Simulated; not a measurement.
# YbAg: a line through an energy map

Method: DFT PBEsol, scalar-relativistic, plane waves, PAW.

### Step 1. Starting point

It takes space group Pm-3m (No. 221, cubic). Conventional cell: a = 3.577 Å, b = 3.577 Å, c = 3.577 Å, α = 90.00°, β = 90.00°, γ = 90.00°. Yb (site symmetry m-3m) has 8 Ag at 3.10 Å as nearest neighbours. Ag (site symmetry m-3m) is surrounded by 8 Yb at 3.10 Å.

Structure file:

```xyz
2
Lattice="3.5769 0.0000 0.0000 0.0000 3.5769 0.0000 0.0000 0.0000 3.5769" Properties=species:S:1:pos:R:3 pbc="T T T"
Yb    0.0000    0.0000    0.0000
Ag    1.7885    1.7885    1.7885
```

This cell was relaxed beforehand with the same method: volume 22.88 Å³/atom, gap on the mesh none (metal).

### Step 2. Plan of the line

The energy is mapped over volume and the cell's shape.

The axes are (1) volume per atom: 7 values from 19.22 to 26.54 Å³; (2) c/a of the conventional cell: 9 values from 0.870 to 1.518.

Nothing else is relaxed (symmetry fixes all fractional coordinates). Energies count from the relaxed crystal. Points are written as (first, second).

### Step 3. Point (19.22 Å³, 1.232)

Input file input.yaml:

```yaml
crystal:
  lattice:
    - [3.1482201107, 0.0, 0.0]
    - [0.0, 3.1482201107, 0.0]
    - [0.0, 0.0, 3.8786071764]
  atoms:
    - { symbol: Yb, position: [0.0, 0.0, 0.0] }
    - { symbol: Ag, position: [0.5, 0.5, 0.5] }
basis:
  ecutwfc: 420
kpoints:
  mp_grid: { grid: [14, 14, 14] }
hamiltonian:
  xc: pbesol
scf:
  occupations: { method: gaussian, width: 0.15 }
output:
  forces: true
  stress: true
  eigenvalues: true
  write_density: true
  write_potential: true
  elf: true
  volumetric_format: npy
```

On the command line:

```console
dft run input.yaml --threads 2 --pin off --max-ram 5120MiB --backend cpu --events-out ev --progress --plain --runs-dir out
```

Q: Estimate wall time and peak memory on 2 threads of Arm Neoverse V1, shared host.

About 13 s, with a peak of 0.5 GiB.
